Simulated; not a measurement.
# MgC2: the cost of one run

Method: DFT PBE, scalar-relativistic, plane waves, PAW.

1 further run of the same task is left out (set aside as unsound or not needed).

## (1) The system as given

Symmetry: R-3m, No. 166, trigonal system. The conventional cell has a = 3.873 Å, b = 3.873 Å, c = 11.848 Å, α = 90.00°, β = 90.00°, γ = 120.00°. Ca (site symmetry -3m) is surrounded by 6 C at 2.61 Å. C (site symmetry 3m) has 1 C at 1.25 Å as nearest neighbours.

Structure file:

```
CELL_PARAMETERS angstrom
1.93646 1.11802 3.94940
-1.93646 1.11802 3.94940
0.00000 -2.23604 3.94940
ATOMIC_POSITIONS crystal
Ca 0.00000 0.00000 0.00000
C 0.55292 0.55292 0.55292
C 0.44708 0.44708 0.44708
```

It goes back to an entry of the Materials Project, which need not be the stable form.

This cell was relaxed beforehand with the same method: volume 17.10 Å³/atom, gap on the mesh 2.80 eV.

## (2) The substitution Ca → Mg

MgC2 starts from the relaxed positions of CaC2, with all lengths scaled by 0.930, a guess from tabulated radii.

## (3) Quick check of gap, pressure and forces (MgC2)

Input file input.yaml:

```yaml
crystal:
  lattice:
    - [1.8007098537, 1.0396403187, 3.6725306286]
    - [-1.8007098537, 1.0396403187, 3.6725306286]
    - [0.0, -2.0792806375, 3.6725306286]
  atoms:
    - { symbol: Mg, position: [0.0, 0.0, 0.0] }
    - { symbol: C, position: [0.5529160176, 0.5529160176, 0.5529160176] }
    - { symbol: C, position: [0.4470839824, 0.4470839824, 0.4470839824] }
basis:
  ecutwfc: 420
kpoints:
  mp_grid: { grid: [6, 6, 6] }
hamiltonian:
  xc: pbe
scf:
  occupations: { method: gaussian, width: 0.1 }
output:
  forces: true
  stress: true
  eigenvalues: true
```

The run is started by

```console
$ dft run input.yaml --threads 1 --pin off --max-ram 1331MiB --backend cpu --events-out ev --progress --plain --runs-dir out
```

What time and memory should one allow on 1 thread of an x86-64 CPU, shared host?

About 1.6 s, with a peak of 0.31 GiB.
